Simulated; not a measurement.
# BiSe2: what a guessed cell relaxes into, part 2 of 3

The task: take a trial cell of BiSe2 to zero force and stress.

DFT PBE, scalar-relativistic, plane waves, PAW. Earlier steps stand in the parts before.

## (3) Rough relaxation on the coarse mesh

Contents of input.yaml:

```yaml
crystal:
  lattice:
    - [0.0, 4.74750995, 4.74750995]
    - [4.74750995, 0.0, 4.74750995]
    - [4.74750995, 4.74750995, 0.0]
  atoms:
    - { symbol: Bi, position: [0.0, 0.0, 0.0] }
    - { symbol: Bi, position: [0.25, 0.25, 0.25] }
    - { symbol: Se, position: [0.625, 0.625, 0.625] }
    - { symbol: Se, position: [0.625, 0.625, 0.125] }
    - { symbol: Se, position: [0.625, 0.125, 0.625] }
    - { symbol: Se, position: [0.125, 0.625, 0.625] }
basis:
  ecutwfc: 420
kpoints:
  mp_grid: { grid: [4, 4, 4] }
hamiltonian:
  xc: pbe
scf:
  occupations: { method: gaussian, width: 0.1 }
  lower_state_search: "off"
output:
  forces: true
  stress: true
  eigenvalues: true
relax:
  adjacent_minimum: "off"
  f_tol: 0.04
  max_steps: 70
  cell: { stress_tol: 0.4 }
```

The run is started by

```bash
$ dft run input.yaml --threads 1 --pin off --max-ram 2560MiB --backend cpu --events-out ev --progress --plain --runs-dir out
```

Log:

```text
Warning: RAYON_NUM_THREADS=1 ignored (pool sized by the plan → 1); use --threads N
Engine: dft, x86_64-unknown-linux-gnu
Pseudopotentials: kind: paw
Pseudopotential: Bi, paw, valence charge 15, recommended cutoff 420 eV (normal), Bi.paw
Pseudopotential: Se, paw, valence charge 16, recommended cutoff 420 eV (normal), Se.paw
Functional definition: PBE
  parameter kappa = 0.804
  parameter beta = 0.06672455060314922
  exchange = pbe_x(kappa = kappa, mu = beta*pi^2/3)
  correlation = pbe_c(beta = beta)
Crystal: 6 atoms, lattice volume = 214.007 Å³
Basis set: ecut = 420 eV, 4279 PW (Γ), exchange–correlation on 90×90×90 points (8 copies of the dense FFT grid, shifted against one another)
Bands: 57, of which v1, the nominal top of the filled ones, is band 47 counted from 1 (46 counted from 0)
Symmetry: 48 space group operations
Space group: Fd-3m (ITA 227), of the structure as read, at distance tolerance 6.0e-5 Å
k-points: 8 of 64
Non-local potential: Bi, projectors of the file, l = 0: 2, l = 1: 2, l = 2: 2, l = 3: 2
Non-local potential: Se, projectors of the file, l = 0: 2, l = 1: 2, l = 2: 3, l = 3: 1
PAW form: soft (Blöchl's): semilocal exchange-correlation on the pseudo side does not see the compensation charge
PAW one-centre angular grid: Bi, 590 points (default); XC on 64 Gauss nodes
PAW one-centre angular grid: Se, 590 points (default); XC on 64 Gauss nodes
Initial density: superposition of atomic densities (neutral atoms: chi_scale 0, normalization atom), corrected by the library's trained network
Initial wavefunctions: pseudopotential atomic-orbital guess
Functional: x = pbe(κ = 0.804, μ = 0.2195149727645171), c = pbe(β = 0.06672455060314922)
SCF iter   1: F=—  HF=-46663.635648 eV  |F-HF|=—  |Δ(HF+E_count)|=         —  Δρ=6.19e-3  dr2=3.48e-1  ethr=1.77e-3  ⟨swp⟩=9.0  Hψ=1808  notcnv=0
preconditioner: auto → Resta (q_TF=auto, 2.379 Å⁻¹)  ε∞=4.6  [insulator: Δε(μ)=0.098 eV  Ē_g=7.767 eV  σ=0.100 eV  W_gap=0.51  n_scr=58 (ndim 8)  ℏωp=14.8 eV  f_vac=0.000  D(μ)=5.06/eV (n_scr^D=26)  ε∞_Penn≈4.6]
SCF iter   2: F=—  HF=-46663.596118 eV  |F-HF|=—  |Δ(HF+E_count)|=   3.95e-2  Δρ=2.67e-3  dr2=6.81e-2  ethr=3.70e-4  ⟨swp⟩=1.0  Hψ=528  notcnv=0
preconditioner: auto → Kerker (q_TF=auto, 2.379 Å⁻¹)  [metal: Δε(μ)=0.070 eV  Ē_g=7.738 eV  σ=0.100 eV  W_gap=0.38  n_scr=58 (ndim 8)  ℏωp=14.8 eV  f_vac=0.000  D(μ)=6.19/eV (n_scr^D=50)]
SCF iter   3: F=—  HF=-46663.588690 eV  |F-HF|=—  |Δ(HF+E_count)|=   7.43e-3  Δρ=4.43e-4  dr2=3.13e-4  ethr=7.25e-5  ⟨swp⟩=1.1  Hψ=433  notcnv=0
SCF iter   4: F=—  HF=-46663.588799 eV  |F-HF|=—  |Δ(HF+E_count)|=   1.09e-4  Δρ=2.64e-4  dr2=1.83e-4  ethr=3.33e-7  ⟨swp⟩=2.5  Hψ=821  notcnv=0
SCF iter   5: F=—  HF=-46663.588880 eV  |F-HF|=—  |Δ(HF+E_count)|=   8.07e-5  Δρ=1.08e-4  dr2=6.43e-5  ethr=1.95e-7  ⟨swp⟩=2.0  Hψ=566  notcnv=0
SCF iter   6: F=—  HF=-46663.588794 eV  |F-HF|=—  |Δ(HF+E_count)|=   8.54e-5  Δρ=4.01e-5  dr2=6.88e-6  ethr=6.84e-8  ⟨swp⟩=2.8  Hψ=630  notcnv=0
SCF iter   7: F=—  HF=-46663.588794 eV  |F-HF|=—  |Δ(HF+E_count)|=   1.82e-8  Δρ=1.11e-5  dr2=1.10e-6  ethr=7.31e-9  ⟨swp⟩=2.0  Hψ=646  notcnv=0
SCF iter   8: F=-46663.588794 eV  HF=-46663.588794 eV  |F-HF|=1.40e-8  |Δ(HF+E_count)|=   1.30e-7  Δρ=2.07e-6  dr2=2.72e-8  ethr=1.06e-10  ⟨swp⟩=10.4  Hψ=2330  notcnv=0
SCF 1 converged in 8 iterations: F = -46663.588794 eV  dr2 = 2.72e-8
relax step   1: F+E_penalty+E_count = -46663.58879420 eV  Δ(F+E_penalty+E_count) = +0.000e0 eV  max|allowed force component| = 2.390e-17 eV/Å  Δτ_max = 0.0000 Å  P = -9.177 GPa  Ω = 214.007 Å³  (8 SCF iters, dr2 threshold 1.00e-7 eV, accepted)
Crystal: 6 atoms, lattice volume = 184.209 Å³
Basis set: ecut = 420 eV, 3647 PW (Γ), exchange–correlation on 90×90×90 points (8 copies of the dense FFT grid, shifted against one another)
Initial density: handed on by an earlier stage of this run
Initial wavefunctions: those handed on with the density
iter 1 solved again at ethr=3.74e-4 eV; its pass at ethr=3.10e-3 eV (dr2=3.52e-1 eV) is discarded
SCF iter   1: F=—  HF=-46665.262332 eV  |F-HF|=—  |Δ(HF+E_count)|=         —  Δρ=6.49e-3  dr2=3.51e-1  ethr=3.74e-4  ⟨swp⟩=1.0  Hψ=2120  notcnv=0
preconditioner: auto → Kerker (q_TF=auto, 2.439 Å⁻¹)  [metal: Δε(μ)=0.062 eV  Ē_g=8.224 eV  σ=0.100 eV  W_gap=0.33  n_scr=58 (ndim 8)  ℏωp=16.0 eV  f_vac=0.000  D(μ)=6.46/eV (n_scr^D=58)]
SCF iter   2: F=—  HF=-46665.231496 eV  |F-HF|=—  |Δ(HF+E_count)|=   3.08e-2  Δρ=3.75e-3  dr2=1.23e-1  ethr=3.73e-4  ⟨swp⟩=1.0  Hψ=456  notcnv=0
SCF iter   3: F=—  HF=-46665.214070 eV  |F-HF|=—  |Δ(HF+E_count)|=   1.74e-2  Δρ=6.87e-4  dr2=3.16e-3  ethr=1.31e-4  ⟨swp⟩=1.5  Hψ=485  notcnv=0
SCF iter   4: F=—  HF=-46665.214109 eV  |F-HF|=—  |Δ(HF+E_count)|=   3.89e-5  Δρ=2.45e-4  dr2=1.52e-4  ethr=3.36e-6  ⟨swp⟩=3.0  Hψ=885  notcnv=0
SCF iter   5: F=—  HF=-46665.214029 eV  |F-HF|=—  |Δ(HF+E_count)|=   7.95e-5  Δρ=1.01e-4  dr2=2.83e-5  ethr=1.61e-7  ⟨swp⟩=2.0  Hψ=830  notcnv=0
SCF iter   6: F=—  HF=-46665.214030 eV  |F-HF|=—  |Δ(HF+E_count)|=   1.28e-6  Δρ=2.35e-5  dr2=2.18e-6  ethr=3.01e-8  ⟨swp⟩=2.2  Hψ=556  notcnv=0
SCF iter   7: F=-46665.214030 eV  HF=-46665.214030 eV  |F-HF|=3.31e-8  |Δ(HF+E_count)|=   1.18e-7  Δρ=6.05e-6  dr2=1.43e-7  ethr=6.38e-10  ⟨swp⟩=7.5  Hψ=1906  notcnv=0
SCF 2 converged in 7 iterations: F = -46665.214030 eV  dr2 = 1.43e-7
relax step   2: F+E_penalty+E_count = -46665.21403037 eV  Δ(F+E_penalty+E_count) = -1.625e0 eV  max|allowed force component| = 8.558e-17 eV/Å  Δτ_max = 0.0000 Å  P = -7.856 GPa  Ω = 184.209 Å³  energy of the carried Pulay correction = +2.704e-3 eV  (7 SCF iters, dr2 threshold 6.00e-7 eV, accepted)
Crystal: 6 atoms, lattice volume = 157.315 Å³
Basis set: ecut = 420 eV, 3119 PW (Γ), exchange–correlation on 90×90×90 points (8 copies of the dense FFT grid, shifted against one another)
iter 1 solved again at ethr=3.15e-4 eV; its pass at ethr=3.10e-3 eV (dr2=2.96e-1 eV) is discarded
SCF iter   1: F=—  HF=-46666.261874 eV  |F-HF|=—  |Δ(HF+E_count)|=         —  Δρ=6.58e-3  dr2=2.95e-1  ethr=3.15e-4  ⟨swp⟩=1.1  Hψ=2138  notcnv=0
preconditioner: auto → Resta (q_TF=auto, 2.504 Å⁻¹)  ε∞=4.8  [insulator: Δε(μ)=0.124 eV  Ē_g=8.882 eV  σ=0.100 eV  W_gap=0.59  n_scr=50 (ndim 8)  ℏωp=17.3 eV  f_vac=0.000  D(μ)=4.32/eV (n_scr^D=26)  ε∞_Penn≈4.8]
SCF iter   2: F=—  HF=-46666.223231 eV  |F-HF|=—  |Δ(HF+E_count)|=   3.86e-2  Δρ=3.34e-3  dr2=7.55e-2  ethr=3.14e-4  ⟨swp⟩=2.0  Hψ=480  notcnv=0
preconditioner: auto → Kerker (q_TF=auto, 2.504 Å⁻¹)  [metal: Δε(μ)=0.080 eV  Ē_g=8.901 eV  σ=0.100 eV  W_gap=0.42  n_scr=50 (ndim 8)  ℏωp=17.3 eV  f_vac=0.000  D(μ)=4.71/eV (n_scr^D=26)]
SCF iter   3: F=—  HF=-46666.210123 eV  |F-HF|=—  |Δ(HF+E_count)|=   1.31e-2  Δρ=5.49e-4  dr2=7.75e-4  ethr=8.03e-5  ⟨swp⟩=2.0  Hψ=546  notcnv=0
SCF iter   4: F=—  HF=-46666.210338 eV  |F-HF|=—  |Δ(HF+E_count)|=   2.16e-4  Δρ=1.66e-4  dr2=7.80e-5  ethr=8.24e-7  ⟨swp⟩=2.2  Hψ=837  notcnv=0
SCF iter   5: F=—  HF=-46666.210264 eV  |F-HF|=—  |Δ(HF+E_count)|=   7.38e-5  Δρ=6.54e-5  dr2=8.95e-6  ethr=8.30e-8  ⟨swp⟩=2.0  Hψ=824  notcnv=0
SCF iter   6: F=-46666.210266 eV  HF=-46666.210265 eV  |F-HF|=1.73e-7  |Δ(HF+E_count)|=   9.58e-7  Δρ=2.01e-5  dr2=5.36e-7  ethr=6.38e-10  ⟨swp⟩=6.1  Hψ=2216  notcnv=0
SCF 3 converged in 6 iterations: F = -46666.210266 eV  dr2 = 5.36e-7
relax step   3: F+E_penalty+E_count = -46666.21026560 eV  Δ(F+E_penalty+E_count) = -9.962e-1 eV  max|allowed force component| = 8.943e-17 eV/Å  Δτ_max = 0.0000 Å  P = -3.121 GPa  Ω = 157.315 Å³  energy of the carried Pulay correction = +5.518e-3 eV  (6 SCF iters, dr2 threshold 6.00e-7 eV, accepted)
Crystal: 6 atoms, lattice volume = 143.545 Å³
Basis set: ecut = 420 eV, 2741 PW (Γ), exchange–correlation on 90×90×90 points (8 copies of the dense FFT grid, shifted against one another)
iter 1 solved again at ethr=9.03e-5 eV; its pass at ethr=3.10e-3 eV (dr2=8.49e-2 eV) is discarded
SCF iter   1: F=—  HF=-46666.293378 eV  |F-HF|=—  |Δ(HF+E_count)|=         —  Δρ=3.69e-3  dr2=8.29e-2  ethr=9.03e-5  ⟨swp⟩=1.8  Hψ=2139  notcnv=0
preconditioner: auto → Resta (q_TF=auto, 2.542 Å⁻¹)  ε∞=4.8  [insulator: Δε(μ)=0.120 eV  Ē_g=9.327 eV  σ=0.100 eV  W_gap=0.56  n_scr=50 (ndim 8)  ℏωp=18.1 eV  f_vac=0.000  D(μ)=4.65/eV (n_scr^D=26)  ε∞_Penn≈4.8]
SCF iter   2: F=—  HF=-46666.281160 eV  |F-HF|=—  |Δ(HF+E_count)|=   1.22e-2  Δρ=1.95e-3  dr2=2.29e-2  ethr=8.82e-5  ⟨swp⟩=1.0  Hψ=456  notcnv=0
SCF iter   3: F=—  HF=-46666.276588 eV  |F-HF|=—  |Δ(HF+E_count)|=   4.57e-3  Δρ=2.68e-4  dr2=1.19e-4  ethr=2.43e-5  ⟨swp⟩=2.0  Hψ=484  notcnv=0
SCF iter   4: F=—  HF=-46666.276592 eV  |F-HF|=—  |Δ(HF+E_count)|=   4.22e-6  Δρ=5.88e-5  dr2=7.16e-6  ethr=1.27e-7  ⟨swp⟩=2.1  Hψ=670  notcnv=0
SCF iter   5: F=—  HF=-46666.276592 eV  |F-HF|=—  |Δ(HF+E_count)|=   2.00e-7  Δρ=1.66e-5  dr2=2.78e-7  ethr=7.62e-9  ⟨swp⟩=2.0  Hψ=830  notcnv=0
SCF iter   6: F=-46666.276592 eV  HF=-46666.276592 eV  |F-HF|=2.27e-8  |Δ(HF+E_count)|=   4.13e-7  Δρ=6.81e-6  dr2=5.05e-8  ethr=2.96e-10  ⟨swp⟩=6.5  Hψ=1939  notcnv=0
SCF 4 converged in 6 iterations: F = -46666.276592 eV  dr2 = 5.05e-8
relax step   4: F+E_penalty+E_count = -46666.27659177 eV  Δ(F+E_penalty+E_count) = -6.633e-2 eV  max|allowed force component| = 6.553e-17 eV/Å  Δτ_max = 0.0000 Å  P = +2.028 GPa  Ω = 143.545 Å³  energy of the carried Pulay correction = +7.123e-3 eV  (6 SCF iters, dr2 threshold 6.00e-7 eV, accepted)
Crystal: 6 atoms, lattice volume = 148.093 Å³
Basis set: ecut = 420 eV, 2891 PW (Γ), exchange–correlation on 90×90×90 points (8 copies of the dense FFT grid, shifted against one another)
iter 1 solved again at ethr=1.26e-5 eV; its pass at ethr=3.10e-3 eV (dr2=1.19e-2 eV) is discarded
SCF iter   1: F=—  HF=-46666.307152 eV  |F-HF|=—  |Δ(HF+E_count)|=         —  Δρ=1.32e-3  dr2=1.12e-2  ethr=1.26e-5  ⟨swp⟩=2.0  Hψ=2091  notcnv=0
preconditioner: auto → Kerker (q_TF=auto, 2.529 Å⁻¹)  [metal: Δε(μ)=0.050 eV  Ē_g=9.209 eV  σ=0.100 eV  W_gap=0.27  n_scr=50 (ndim 8)  ℏωp=17.8 eV  f_vac=0.000  D(μ)=4.93/eV (n_scr^D=26)]
SCF iter   2: F=—  HF=-46666.305473 eV  |F-HF|=—  |Δ(HF+E_count)|=   1.68e-3  Δρ=6.02e-4  dr2=2.44e-3  ethr=1.19e-5  ⟨swp⟩=1.0  Hψ=456  notcnv=0
SCF iter   3: F=—  HF=-46666.304977 eV  |F-HF|=—  |Δ(HF+E_count)|=   4.96e-4  Δρ=2.10e-4  dr2=1.38e-4  ethr=2.59e-6  ⟨swp⟩=1.9  Hψ=563  notcnv=0
SCF iter   4: F=—  HF=-46666.304894 eV  |F-HF|=—  |Δ(HF+E_count)|=   8.34e-5  Δρ=9.62e-5  dr2=1.65e-5  ethr=1.47e-7  ⟨swp⟩=2.2  Hψ=855  notcnv=0
SCF iter   5: F=—  HF=-46666.304888 eV  |F-HF|=—  |Δ(HF+E_count)|=   5.65e-6  Δρ=2.91e-5  dr2=1.22e-6  ethr=1.75e-8  ⟨swp⟩=2.0  Hψ=830  notcnv=0
SCF iter   6: F=-46666.304888 eV  HF=-46666.304888 eV  |F-HF|=7.71e-10  |Δ(HF+E_count)|=   3.47e-8  Δρ=5.84e-6  dr2=4.85e-8  ethr=6.38e-10  ⟨swp⟩=7.1  Hψ=1773  notcnv=0
SCF 5 converged in 6 iterations: F = -46666.304888 eV  dr2 = 4.85e-8
relax step   5: F+E_penalty+E_count = -46666.30488814 eV  Δ(F+E_penalty+E_count) = -2.830e-2 eV  max|allowed force component| = 1.164e-16 eV/Å  Δτ_max = 0.0000 Å  P = +0.050 GPa  Ω = 148.093 Å³  energy of the carried Pulay correction = +6.580e-3 eV  (6 SCF iters, dr2 threshold 6.00e-7 eV, accepted)
Basis set: ecut = 420 eV, 2891 PW (Γ), exchange–correlation on 80×80×80 points (8 copies of the dense FFT grid, shifted against one another)
Initial wavefunctions: pseudopotential atomic-orbital guess (no wavefunctions were taken with the density)
iter 1 solved again at ethr=2.02e-7 eV; its pass at ethr=3.10e-3 eV (dr2=1.90e-4 eV) is discarded
SCF iter   1: F=—  HF=-46666.300279 eV  |F-HF|=—  |Δ(HF+E_count)|=         —  Δρ=2.27e-4  dr2=1.30e-5  ethr=2.02e-7  ⟨swp⟩=3.2  Hψ=3058  notcnv=0
preconditioner: auto → Kerker (q_TF=auto, 2.529 Å⁻¹)  [metal: Δε(μ)=0.068 eV  Ē_g=9.200 eV  σ=0.100 eV  W_gap=0.36  n_scr=50 (ndim 8)  ℏωp=17.8 eV  f_vac=0.000  D(μ)=4.85/eV (n_scr^D=26)]
SCF iter   2: F=—  HF=-46666.300255 eV  |F-HF|=—  |Δ(HF+E_count)|=   2.42e-5  Δρ=1.21e-4  dr2=3.68e-6  ethr=1.38e-8  ⟨swp⟩=2.0  Hψ=798  notcnv=0
SCF iter   3: F=—  HF=-46666.300298 eV  |F-HF|=—  |Δ(HF+E_count)|=   4.31e-5  Δρ=3.08e-5  dr2=2.69e-7  ethr=3.92e-9  ⟨swp⟩=2.0  Hψ=660  notcnv=0
SCF iter   4: F=—  HF=-46666.300298 eV  |F-HF|=—  |Δ(HF+E_count)|=   3.98e-7  Δρ=3.91e-6  dr2=1.36e-8  ethr=2.87e-10  ⟨swp⟩=3.0  Hψ=830  notcnv=0
iter 5 did not close the SCF: its close was put off for the readings that it lacked (scf_convergence_deferred on its scf_iter line)
SCF iter   5: F=-46666.300298 eV  HF=-46666.300298 eV  |F-HF|=3.06e-10  |Δ(HF+E_count)|=   4.77e-9  Δρ=7.25e-7  dr2=7.86e-10  ethr=1.45e-11  ⟨swp⟩=2.0  Hψ=662  notcnv=0
SCF iter   6: F=-46666.300298 eV  HF=-46666.300298 eV  |F-HF|=4.37e-11  |Δ(HF+E_count)|=  7.57e-10  Δρ=1.58e-7  dr2=7.07e-11  ethr=1.00e-12  ⟨swp⟩=2.9  Hψ=1545  notcnv=0
SCF 6 converged in 6 iterations: F = -46666.300298 eV  dr2 = 7.07e-11
relax step   6: F+E_penalty+E_count = -46666.30029831 eV  Δ(F+E_penalty+E_count) = +4.590e-3 eV  max|allowed force component| = 1.280e-16 eV/Å  Δτ_max = 0.0000 Å  P = +0.036 GPa  Ω = 148.093 Å³  stress off target by 3.61e-2 GPa  SCF on the basis re-selected at this cell (its energy is not comparable with the rows above)  (6 SCF iters)
basis re-selected at this cell: Δ(F+E_penalty+E_count) = +4.590e-3 eV, ΔP = -0.014 GPa vs the last step (what re-selecting the basis moved, of the pressure what is left beyond the Pulay correction that the steps carried, after the strain that the cell walked since its last selection, with what the two solves' SCF thresholds leave and, on support functions, any second-order correction that the steps lacked; it is no measure of the basis error at this ecutwfc). The dense FFT grid was sized anew with the basis: this SCF ran on 40×40×40 points, the steps before it on 45×45×45, so part of this shift can come from that change (see relax.cell in the input reference). This SCF's stress stands 3.61e-2 GPa from its target on what of the cell is left free (relax.cell.stress_tol is 4.00e-1 GPa) and its largest allowed force component is 1.28e-16 eV/Å (relax.f_tol is 4.00e-2 eV/Å): within both
SCF converged after 6 iterations
Free energy (F): -46666.300298 eV
Harris-Foulkes:  -46666.300298 eV  (|F-HF|=4.37e-11)
Internal energy: -46666.276045 eV  (E = F + TS)
E sigma→0 (E₀):  -46666.288172 eV
Entropy (-TS):   -0.024253 eV (-4.042 meV/atom)
Fermi energy:    10.938460 eV
--- Per-component energies (eV) ---
  E_band       = -1569.022099
  E_kinetic    = 1069.234577
  E_local      = -11811.583995  (includes V_loc(G=0)·N_el)
  E_nonlocal   = -1255.811561
  E_hartree    = 5404.689291
  E_xc         = -716.712975
  E_vxc        = -677.429223  (∫ρ·V_xc dr)
  E_paw        = -28973.947840  (= ΣΔE_a)
  E_vpaw       = 297.192772  (= ΣTr[D̂ρ^β])
  E_aug_tail   = -0.003260  (compensation charges beyond the density's cutoff)
  E_ewald      = -10382.140280
  E_smearing   = -0.024253  (= −TS)
  E_closure    = 0.000000  (closes the sum)
  Σ components = -46666.300298   (vs F -46666.300298, Δ=0.00e0)
--- Forces (eV/Å), atoms counted from 1 ---
  atom   1  Bi    -0.00000000     0.00000000     0.00000000
  atom   2  Bi     0.00000000    -0.00000000    -0.00000000
  atom   3  Se     0.00000000    -0.00000000    -0.00000000
  atom   4  Se     0.00000000     0.00000000     0.00000000
  atom   5  Se    -0.00000000     0.00000000    -0.00000000
  atom   6  Se    -0.00000000    -0.00000000    -0.00000000
  max |Σ_I F_I| component: 9.25e-18 eV/Å
--- Stress (GPa, compression-positive) ---
        0.036077       0.000000       0.000000
        0.000000       0.036077       0.000000
        0.000000       0.000000       0.036077
  P = ⅓ Tr σ = 0.0361 GPa (0.361 kbar)
--- Band table (eV; the first three rows and the last of 8) ---
  k-point 0: bands = ["-37.2118", "-37.2009", "-37.2009", "-37.2009", "-37.1824", "-37.1824", "-37.1800", "-37.1800", "-37.1800", "-37.1690", "-37.1690", "-37.1690", "-37.1028", "-37.1028", "-37.1028", "-37.1017", "-37.1017", "-37.0992", "-37.0992", "-37.0992", "-12.4373", "-12.4373", "-12.4373", "-12.4252", "-12.4252", "-12.3880", "-12.3880", "-12.3843", "-12.3843", "-12.3843", "-4.3553", "-1.0453", "-1.0453", "-1.0453", "-0.0057", "1.1037", "4.2574", "5.6980", "5.6980", "5.6980", "7.4201", "7.4201", "8.7835", "8.7835", "8.7835", "11.8915", "11.8915", "11.8915", "12.2580", "12.2580", "12.2580", "14.8931", "14.8931", "14.8931", "17.1256", "17.9467", "17.9467"]
  k-point 1: bands = ["-37.2105", "-37.2016", "-37.2006", "-37.2006", "-37.1818", "-37.1818", "-37.1805", "-37.1791", "-37.1791", "-37.1707", "-37.1707", "-37.1690", "-37.1028", "-37.1025", "-37.1025", "-37.1016", "-37.1016", "-37.0996", "-37.0996", "-37.0992", "-12.4402", "-12.4402", "-12.4346", "-12.4208", "-12.4208", "-12.3933", "-12.3933", "-12.3871", "-12.3802", "-12.3802", "-4.0714", "-1.6918", "-1.0742", "-1.0742", "-0.0635", "0.9208", "4.7776", "5.8775", "5.8775", "6.5852", "7.0997", "7.0997", "9.8613", "9.9918", "9.9918", "10.6391", "10.6391", "10.8906", "11.9256", "12.3935", "12.3935", "12.7934", "14.3938", "14.3938", "17.8518", "18.6563", "18.6563"]
  k-point 2: bands = ["-37.2090", "-37.2027", "-37.2004", "-37.2004", "-37.1814", "-37.1814", "-37.1810", "-37.1768", "-37.1768", "-37.1735", "-37.1735", "-37.1690", "-37.1028", "-37.1022", "-37.1022", "-37.1013", "-37.1013", "-37.1004", "-37.1004", "-37.0992", "-12.4418", "-12.4418", "-12.4318", "-12.4179", "-12.4179", "-12.3961", "-12.3961", "-12.3901", "-12.3784", "-12.3784", "-3.5694", "-2.5131", "-1.1021", "-1.1021", "-0.0247", "0.6632", "5.3882", "5.7915", "5.7915", "7.9987", "7.9987", "8.7252", "8.7335", "8.7335", "8.9101", "9.8817", "11.3346", "11.3346", "11.9605", "12.5694", "13.0261", "13.0261", "13.2902", "13.2902", "16.6730", "17.8214", "17.8214"]
  k-point 7: bands = ["-37.2059", "-37.2059", "-37.2000", "-37.2000", "-37.1815", "-37.1815", "-37.1784", "-37.1784", "-37.1750", "-37.1750", "-37.1721", "-37.1721", "-37.1025", "-37.1025", "-37.1016", "-37.1016", "-37.1009", "-37.1009", "-37.1000", "-37.1000", "-12.4462", "-12.4462", "-12.4153", "-12.4153", "-12.4073", "-12.4073", "-12.4020", "-12.4020", "-12.3743", "-12.3743", "-2.9154", "-2.9154", "-1.4019", "-1.4019", "0.2115", "0.2115", "6.0732", "6.0732", "7.6263", "7.6263", "8.0695", "8.0695", "8.2622", "8.2622", "10.1627", "10.1627", "11.2097", "11.2097", "11.7677", "11.7677", "12.2516", "12.2516", "12.8768", "12.8768", "17.8277", "17.8277", "17.9307"]
--- Relaxed structure (5 steps of the walk, 5 accepted, 1 SCFs on fresh bases) ---
  F+E_penalty+E_count = -46666.30029831 eV   max|allowed force component| = 1.280e-16 eV/Å   (the final SCF, on the basis selected at the relaxed cell)
  cell:  # Å, volume = 148.0932 Å³
    - [1.1315754519224922e-33, 4.199217219776767, 4.199217219776767]
    - [4.199217219776767, -3.300293173423678e-33, 4.199217219776767]
    - [4.199217219776767, 4.199217219776767, -5.413832784951576e-35]
  atoms:
    - { symbol: Bi, position: [3.2090577750084092e-34, -3.349035604789443e-34, -4.677064260290639e-34] }
    - { symbol: Bi, position: [0.24999999999999997, 0.24999999999999997, 0.24999999999999997] }
    - { symbol: Se, position: [0.625, 0.625, 0.625] }
    - { symbol: Se, position: [0.625, 0.625, 0.125] }
    - { symbol: Se, position: [0.625, 0.125, 0.625] }
    - { symbol: Se, position: [0.125, 0.625, 0.625] }
```

Run time: 39 s. Hardware: 1 thread of Intel Xeon at 2.70GHz, shared host; peak memory 0.52 GiB.

Step by step:

| step | energy from step 1 (eV/cell) | largest force component (eV/Å) | pressure (GPa) | volume (Å³) |
| --- | --- | --- | --- | --- |
| 1 | 0.0000 | 0.0000 | -9.18 | 214.01 |
| 2 | -1.6252 | 0.0000 | -7.86 | 184.21 |
| 3 | -2.6215 | 0.0000 | -3.12 | 157.31 |
| 4 | -2.6878 | 0.0000 | 2.03 | 143.54 |
| 5 | -2.7161 | 0.0000 | 0.05 | 148.09 |
| 6 | -2.7115 | 0.0000 | 0.04 | 148.09 |

Step 1 is the start. Step 6 repeats the geometry before it on a plane-wave basis chosen anew for that cell, so its energy need not be comparable with the rows above.

Lengths and angles in the start's conventional setting:

|  | before | after | change |
| --- | --- | --- | --- |
| a (Å) | 9.495 | 8.398 | -11.5 % |
| b (Å) | 9.495 | 8.398 | -11.5 % |
| c (Å) | 9.495 | 8.398 | -11.5 % |
| volume (Å³/atom) | 35.67 | 24.68 | -30.8 % |
| shortest distance (Å) | 3.357 | 2.969 | -11.5 % |
| space group (0.01 Å) | Fd-3m | Fd-3m | same |

Forces and stress were held to the start's 48 operations: a distortion of lower symmetry was not tested.

(Part 2 of 3 ends here.)
